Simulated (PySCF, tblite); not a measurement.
**C₄H₁₀BLiS, a cluster of ions: infrared bands, NMR shifts, interaction energy and electronic excitations**

Aim: the infrared bands, NMR shifts, interaction energy and electronic excitations of `[BH3-]C1CCCS1` with `[Li+]`.

Computed with tblite 0.8.0 and PySCF 2.14.0; each step states its level. No surroundings beyond the atoms listed, unless a continuum is named. Atoms count from 0, parts from 1.

## Step 1: Starting point

17 atoms, charge 0, multiplicity 1; geometry: rigid parts in contact. Parts: 1 = atoms 0–15, `[BH3-]C1CCCS1`, charge -1; 2 = atom 16, `[Li+]`, charge 1.

## Step 2: Search for minima with GFN2-xTB

The job: settings as JSON, then the geometry in Å.

```
{"job": {"kind": "dock", "xc": "GFN2-xTB", "basis": "xTB"}, "charge": 0, "multiplicity": 1, "parts": [{"atoms": "0-15", "charge": -1, "multiplicity": 1}, {"atoms": "16-16", "charge": 1, "multiplicity": 1}]}
B     -2.301476     0.429707    -0.003762
C     -0.807744    -0.172855    -0.377997
C      0.108586    -0.354318     0.817367
C      1.521875    -0.612149     0.299147
C      1.804009     0.498267    -0.699232
S      0.196644     0.873508    -1.516746
H     -2.833628    -0.401372     0.720489
H     -2.957080     0.576060    -1.014220
H     -2.188451     1.485021     0.589560
H     -0.889225    -1.130779    -0.910408
H     -0.250307    -1.177009     1.440614
H      0.097617     0.558741     1.419042
H      2.269449    -0.620848     1.100583
H      1.551478    -1.581437    -0.208556
H      2.141937     1.407373    -0.196407
H      2.536316     0.222090    -1.459474
Li    -3.410803     2.510644    -1.381887
```

Level: GFN2-xTB search for minima from random contacts, gas phase.

Command:

```console
> OMP_NUM_THREADS=1 python cluster_run.py task.json out
```

One launch serves the whole session: the jobs run in the order shown.

Log:

```text
step      E/eV     max force
  0    -500.91386    1.530
  1    -500.97906    0.990
  2    -501.05548    1.053
  3    -501.11313    1.058
  4    -501.23165    1.365
  5    -501.30818    1.259
  6    -501.34387    0.894
  7    -501.37783    0.642
  8    -501.41263    0.798
  9    -501.43927    0.722
 10    -501.46527    0.591
 11    -501.49111    0.502
 12    -501.52585    0.573
 13    -501.54909    0.660
 14    -501.57425    0.550
 15    -501.59283    0.400
 16    -501.60574    0.443
 17    -501.61625    0.421
 18    -501.63546    0.355
 19    -501.64754    0.300
 20    -501.65605    0.242
 21    -501.66379    0.199
 22    -501.66948    0.193
 23    -501.67967    0.291
 24    -501.68973    0.337
 25    -501.69165    0.550
 26    -501.71212    0.461
 27    -501.74655    0.286
 28    -501.75903    0.301
 29    -501.76912    0.293
 30    -501.77788    0.284
 31    -501.78333    0.207
 32    -501.79103    0.201
 33    -501.79540    0.172
 34    -501.80084    0.180
 35    -501.80409    0.171
 36    -501.80692    0.116
 37    -501.80813    0.090
 38    -501.81088    0.136
 39    -501.81289    0.132
 40    -501.81532    0.115
 41    -501.81786    0.107
 42    -501.82042    0.108
 43    -501.82278    0.134
 44    -501.82510    0.144
 45    -501.82746    0.133
 46    -501.82939    0.104
 47    -501.83059    0.076
 48    -501.83139    0.061
 49    -501.83217    0.053
 50    -501.83291    0.049
 51    -501.83343    0.047
 52    -501.83376    0.050
 53    -501.83405    0.052
 54    -501.83440    0.047
 55    -501.83476    0.045
 56    -501.83507    0.040
 57    -501.83531    0.030
 58    -501.83550    0.033
 59    -501.83565    0.028
 60    -501.83576    0.026
 61    -501.83586    0.021
 62    -501.83597    0.023
 63    -501.83609    0.028
 64    -501.83619    0.021
 65    -501.83625    0.018
 66    -501.83630    0.017
 67    -501.83635    0.021
 68    -501.83641    0.025
 69    -501.83647    0.020
 70    -501.83651    0.014

distinct minima (kcal/mol above the one taken): 0.00 9.79 8.17
by PBE0-D3(BJ)/def2-SVP single points: 0.00 11.81 12.22
binding energy -160.406 kcal/mol
```

Relaxation path: (not every step is listed)

```tsv
step	energy from step 0 (eV)	largest force (eV/Å)
0	0.0000	1.5302
2	-0.1416	1.0535
4	-0.3178	1.3648
6	-0.4300	0.8931
8	-0.4988	0.7977
10	-0.5514	0.5906
12	-0.6120	0.5735
14	-0.6604	0.5500
16	-0.6919	0.4431
20	-0.7422	0.2419
24	-0.7759	0.3367
28	-0.8452	0.3001
32	-0.8772	0.2013
36	-0.8931	0.1160
40	-0.9015	0.1148
44	-0.9112	0.1432
48	-0.9175	0.0605
52	-0.9199	0.0502
56	-0.9212	0.0405
60	-0.9219	0.0260
62	-0.9221	0.0234
64	-0.9223	0.0209
66	-0.9224	0.0166
68	-0.9226	0.0246
70	-0.9226	0.0135
```

Distances of close pairs at the start and the end, largest changes first:

```tsv
bond	before (Å)	after (Å)	change (Å)
S5–Li16	3.964	2.463	-1.501
H8–Li16	2.536	1.554	-0.982
B0–Li16	2.731	2.220	-0.511
H7–Li16	2.021	2.264	+0.244
B0–H8	1.216	1.343	+0.127
B0–H6	1.224	1.180	-0.044
B0–C1	1.654	1.631	-0.022
B0–H7	1.213	1.219	+0.006
```

Bonds that formed: S5–Li16, H8–Li16.

Contacts between the parts in the structure taken on (a selection, picked against the atoms' radii; other short pairs can be missing):

```tsv
atoms	distance (Å)	kind (by distance and angle)	angle (°)
H8···Li16	1.55	bonding distance	–
B0···Li16	2.22	bonding distance	–
S5···Li16	2.46	bonding distance	–
H7···Li16	2.26	inside the van der Waals sum	–
C1···Li16	2.74	inside the van der Waals sum	–
```

Minima and a leading contact of each: 0.00 kcal/mol, H8···Li16 1.55 Å (bond); 9.79 kcal/mol, B0···Li16 2.04 Å (bond); 8.18 kcal/mol, B0···Li16 2.07 Å (bond).

## Step 3: Infrared spectrum: GFN2-xTB

The job: settings as JSON, then the geometry in Å.

```
{"job": {"kind": "ir", "xc": "GFN2-xTB", "basis": "xTB"}, "charge": 0, "multiplicity": 1, "parts": [{"atoms": "0-15", "charge": -1, "multiplicity": 1}, {"atoms": "16-16", "charge": 1, "multiplicity": 1}]}
B     -2.402489     0.305749    -0.074616
C     -0.911188    -0.280612    -0.379045
C      0.029462    -0.356549     0.812047
C      1.445810    -0.519881     0.271710
C      1.633664     0.594379    -0.745444
S      0.013199     0.755128    -1.596959
H     -2.990995    -0.357151     0.704661
H     -3.013875     0.460419    -1.117720
H     -2.219813     1.521902     0.464656
H     -0.970545    -1.267323    -0.850398
H     -0.253793    -1.184861     1.461645
H     -0.037407     0.573634     1.388992
H      2.199838    -0.457056     1.058249
H      1.540008    -1.489321    -0.223909
H      1.870012     1.545348    -0.266309
H      2.387409     0.369971    -1.498828
Li    -1.730099     2.296867    -0.790619
```

With the program's defaults for keys left out, this is: GFN2-xTB harmonic vibrations, gas phase.

Log:

```text
mode    cm-1     km/mol
  1      85.5     13.34
  2     107.4     35.59
  3     236.4      8.11
  4     244.6     78.05
  5     246.0      5.09
  6     391.6     11.05
  7     429.0      0.49
  8     516.3      0.11
  9     545.4     30.09
 10     613.6     13.08
 11     692.1      4.40
 12     738.2     28.98
 13     793.7     19.74
 14     843.6      2.76
 15     879.8     14.72
 16     904.5     41.60
 17     926.8      1.36
 18     970.1      3.85
 19    1000.5     14.70
 20    1038.8      0.17
 21    1077.8      5.17
 22    1097.3    365.73
 23    1121.6     17.40
 24    1140.8     21.90
 25    1172.5     18.01
 26    1204.6      7.63
 27    1235.1     13.05
 28    1251.3     61.31
 29    1268.8     95.69
 30    1304.9    170.92
 31    1311.8    100.65
 32    1324.7      1.99
 33    1447.5     79.09
 34    1455.0      1.08
 35    1475.5      1.31
 36    1485.7      0.03
 37    2197.3    271.09
 38    2533.2    176.49
 39    2913.4      7.06
 40    2919.6     89.97
 41    2957.7      2.98
 42    2974.4     67.81
 43    2980.2     30.08
 44    2996.2     43.13
 45    2997.6     17.55
```

The strongest bands and the atoms that carry them:

```tsv
cm⁻¹	km/mol	atoms
1097	365.7	H8 30 %, H7 30 %, B0 17 %, H6 13 %
1269	95.7	H8 39 %, H6 22 %, H7 18 %
1305	170.9	H8 43 %, H6 10 %
1312	100.7	H8 25 %, H13 23 %, C3 12 %
2197	271.1	H7 93 %
2533	176.5	H6 92 %
```

Strongest bands of the parts alone (cm⁻¹, km/mol): part 1: 1170 (380), 2119 (584), 2188 (474).

On forming the cluster at 298.15 K and 1 atm (harmonic, kcal/mol): zero-point energy +1.94, all enthalpy terms beyond the electronic energy +0.93, −TΔS +8.52.

## Step 4: NMR shieldings: PBE0/pcSseg-1

Same as in step 3 but for these lines:

```diff
@@ -1,2 +1,2 @@
-{"job": {"kind": "ir", "xc": "GFN2-xTB", "basis": "xTB"}, "charge": 0, "multiplicity": 1, "parts": [{"atoms": "0-15", "charge": -1, "multiplicity": 1}, {"atoms": "16-16", "charge": 1, "multiplicity": 1}]}
+{"job": {"kind": "nmr", "xc": "PBE0", "basis": "pcSseg-1"}, "charge": 0, "multiplicity": 1, "parts": [{"atoms": "0-15", "charge": -1, "multiplicity": 1}, {"atoms": "16-16", "charge": 1, "multiplicity": 1}]}
 B     -2.402489     0.305749    -0.074616
```

With the program's defaults for keys left out, this is: GIAO PBE0/pcSseg-1 NMR shielding, non-relativistic, gas phase.

Log:

```text
coarse grid: 14328 points
cycle   1  E = -588.4990038243  dE =  6.358e-01  |g| = 4.271e-01  |ddm| = 3.557e+00
cycle   2  E = -588.4896989198  dE =  9.305e-03  |g| = 4.770e-01  |ddm| = 1.163e+00
cycle   3  E = -588.5605852960  dE = -7.089e-02  |g| = 8.931e-02  |ddm| = 6.301e-01
cycle   4  E = -588.5625312518  dE = -1.946e-03  |g| = 2.339e-02  |ddm| = 1.112e-01
cycle   5  E = -588.5626692551  dE = -1.380e-04  |g| = 3.633e-03  |ddm| = 2.230e-02
cycle   6  E = -588.5626720691  dE = -2.814e-06  |g| = 1.662e-03  |ddm| = 6.394e-03
final grid: 132360 points
cycle   7  E = -588.6033925477  dE = -6.192e-05  |g| = 1.151e-02  |ddm| = 4.444e-02
cycle   8  E = -588.6033634231  dE =  2.912e-05  |g| = 1.564e-02  |ddm| = 2.712e-02
cycle   9  E = -588.6034273976  dE = -6.397e-05  |g| = 9.568e-04  |ddm| = 1.657e-02
cycle  10  E = -588.6034276337  dE = -2.362e-07  |g| = 2.330e-04  |ddm| = 1.277e-03
cycle  11  E = -588.6034276462  dE = -1.250e-08  |g| = 8.240e-05  |ddm| = 2.812e-04
cycle  12  E = -588.6034276479  dE = -1.690e-09  |g| = 2.594e-05  |ddm| = 1.189e-04
cycle  13  E = -588.6034276481  dE = -2.001e-10  |g| = 4.719e-06  |ddm| = 3.722e-05
converged SCF energy = -588.6034276481

GIAO shielding tensors (ppm)
atom      isotropic    diamagn.    paramagn.     s11        s22        s33       span
  0 B      126.207     184.688     -58.481    107.937    132.859    137.824     29.887
  1 C      137.980     250.376    -112.396     94.923    157.169    161.848     66.925
  2 C      138.982     247.227    -108.245    113.120    143.581    160.246     47.125
  3 C      149.684     248.048     -98.365    121.231    156.443    171.377     50.146
  4 C      147.529     250.532    -103.003    105.830    165.967    170.792     64.962
  5 S      513.514    1057.164    -543.650    274.586    504.679    761.277    486.691
  6 H       29.705      28.093       1.613     26.704     27.652     34.760      8.056
  7 H       29.808      28.648       1.160     26.482     28.171     34.771      8.289
  8 H       31.804      29.728       2.076     28.956     30.443     36.014      7.058
  9 H       28.656      31.731      -3.075     24.137     26.703     35.129     10.992
 10 H       29.193      30.771      -1.578     24.310     27.241     36.028     11.719
 11 H       30.488      31.508      -1.020     25.922     29.714     35.828      9.906
 12 H       29.562      29.656      -0.094     24.445     26.774     37.467     13.023
 13 H       30.010      30.627      -0.617     25.455     27.395     37.179     11.724
 14 H       28.896      30.314      -1.418     23.005     26.955     36.728     13.723
 15 H       28.829      29.428      -0.599     23.076     26.603     36.809     13.733
 16 Li      89.857     101.443     -11.586     82.958     91.157     95.457     12.500

== part 1 alone, relaxed ==
coarse grid: 13256 points
cycle   1  E = -580.9584335482  dE =  4.818e-01  |g| = 5.202e-01  |ddm| = 3.494e+00
cycle   2  E = -580.9436856322  dE =  1.475e-02  |g| = 6.008e-01  |ddm| = 1.778e+00
cycle   3  E = -581.0572711081  dE = -1.136e-01  |g| = 1.060e-01  |ddm| = 9.558e-01
cycle   4  E = -581.0600186296  dE = -2.748e-03  |g| = 2.697e-02  |ddm| = 1.364e-01
cycle   5  E = -581.0601978406  dE = -1.792e-04  |g| = 4.659e-03  |ddm| = 3.012e-02
cycle   6  E = -581.0602024192  dE = -4.579e-06  |g| = 2.090e-03  |ddm| = 9.480e-03
final grid: 121512 points
cycle   7  E = -581.0998252836  dE = -3.180e-05  |g| = 1.099e-02  |ddm| = 3.279e-02
cycle   8  E = -581.0997952851  dE =  3.000e-05  |g| = 1.538e-02  |ddm| = 2.683e-02
cycle   9  E = -581.0998565861  dE = -6.130e-05  |g| = 7.697e-04  |ddm| = 1.672e-02
cycle  10  E = -581.0998567445  dE = -1.584e-07  |g| = 1.618e-04  |ddm| = 1.128e-03
cycle  11  E = -581.0998567507  dE = -6.146e-09  |g| = 5.992e-05  |ddm| = 2.139e-04
cycle  12  E = -581.0998567515  dE = -8.488e-10  |g| = 2.198e-05  |ddm| = 9.972e-05
converged SCF energy = -581.0998567515

GIAO shielding tensors (ppm)
atom      isotropic    diamagn.    paramagn.     s11        s22        s33       span
  0 B      137.108     182.020     -44.911    121.546    134.547    155.232     33.686
  1 C      133.124     245.152    -112.028     95.206    149.375    154.789     59.583
  2 C      137.591     246.357    -108.767    106.760    143.863    162.149     55.389
  3 C      150.405     247.599     -97.194    127.594    153.397    170.225     42.630
  4 C      148.689     249.710    -101.022    113.820    163.558    168.688     54.868
  5 S      486.550    1055.897    -569.347    271.995    446.362    741.294    469.300
  6 H       30.806      29.152       1.654     27.752     28.856     35.810      8.059
  7 H       30.808      29.311       1.497     27.657     28.962     35.805      8.148
  8 H       31.263      28.903       2.360     28.700     29.613     35.477      6.778
  9 H       28.913      31.434      -2.520     24.311     27.658     34.770     10.458
 10 H       29.763      31.156      -1.393     24.924     28.454     35.913     10.989
 11 H       30.417      31.188      -0.771     25.823     29.820     35.608      9.785
 12 H       30.039      30.197      -0.158     25.385     27.472     37.259     11.874
 13 H       30.521      31.014      -0.493     26.121     27.994     37.450     11.330
 14 H       29.169      30.790      -1.621     23.221     27.248     37.039     13.818
 15 H       29.238      30.206      -0.968     23.720     27.123     36.871     13.152

== part 2 alone, relaxed ==
coarse grid: 1080 points
cycle   1  E = -7.2615756402  dE =  1.811e-01  |g| = 1.526e-02  |ddm| = 6.120e-01
cycle   2  E = -7.2616296107  dE = -5.397e-05  |g| = 2.496e-04  |ddm| = 1.639e-02
cycle   3  E = -7.2616296253  dE = -1.457e-08  |g| = 5.202e-07  |ddm| = 2.470e-04
final grid: 10848 points
cycle   4  E = -7.2588580702  dE = -9.277e-08  |g| = 1.105e-05  |ddm| = 5.274e-04
cycle   5  E = -7.2588580702  dE = -2.894e-11  |g| = 1.990e-07  |ddm| = 8.075e-06
converged SCF energy = -7.2588580702

GIAO shielding tensors (ppm)
atom      isotropic    diamagn.    paramagn.     s11        s22        s33       span
  0 Li      95.155      95.155      -0.000     95.155     95.155     95.155      0.000
```

Run time: 2 min. Hardware: 1 thread of Intel Xeon at 2.50GHz, shared host; peak memory 0.78 GiB.

Shifts follow as δ = σ(reference) − σ, with reference shieldings (ppm) from runs at the same level and on the same kind of geometry: 1H TMS 31.72, 13C TMS 186.9, 11B BF3·OEt2 100.1, 33S CS2 504. The references are single molecules in the gas phase.

```tsv
atoms	environment	σ (ppm)	δ (ppm)
C1	carbon bonded to C, B, S, H	138.0	48.9
C2	carbon bonded to 2 C, 2 H	139.0	47.9
C4	carbon bonded to C, S, 2 H	147.5	39.4
C3	carbon bonded to 2 C, 2 H	149.7	37.2
H9	hydrogen on a carbon bonded to C, B, S	28.66	3.06
H15	hydrogen on a carbon bonded to C, S	28.83	2.89
H14	hydrogen on a carbon bonded to C, S	28.90	2.82
H10	hydrogen on a carbon bonded to 2 C	29.19	2.52
H12	hydrogen on a carbon bonded to 2 C	29.56	2.15
H6		29.71	2.01
H7		29.81	1.91
H13	hydrogen on a carbon bonded to 2 C	30.01	1.71
H11	hydrogen on a carbon bonded to 2 C	30.49	1.23
H8	bridging hydrogen	31.80	-0.09
B0		126.2	-26.1
S5	sulfur bonded to 2 C, Li	514	-10
Li16		89.9	–
```

Charges from the same density, by scheme (e):

```tsv
atoms	Mulliken	IAO	Hirshfeld	ESP fit
B0	-0.03	-0.47	-0.12	-0.31
C1	-0.51	-0.27	-0.08	0.16
C2	-0.17	-0.25	-0.07	-0.02
C3	-0.20	-0.26	-0.07	-0.26
C4	-0.29	-0.33	-0.07	0.04
S5	-0.12	-0.03	0.00	-0.43
Li16	0.57	0.82	0.45	0.72
```

Mayer bond orders: B0–C1 0.83, C1–C2 0.98, C2–C3 1.02, C3–C4 1.02, C4–S5 0.96, S5–C1 0.94, B0–Li16 0.20, S5–Li16 0.24.

Ring of atoms C1, C2, C3, C4, S5: NICS(0) -8.4, NICS(1) -4.8, NICS(1)zz -4.6 ppm (means of both faces).

What binding changes (parts relaxed alone, same level, their own basis):

```tsv
atom	σ alone (ppm)	σ in the cluster	shift on binding (ppm)
S5	486.55	513.51	-26.96
B0	137.11	126.21	+10.90
Li16	95.16	89.86	+5.30
C1	133.12	137.98	-4.86
C2	137.59	138.98	-1.39
H6	30.81	29.71	+1.10
H7	30.81	29.81	+1.00
H10	29.76	29.19	+0.57
H8	31.26	31.80	-0.54
```

[end of part 1 of 4]
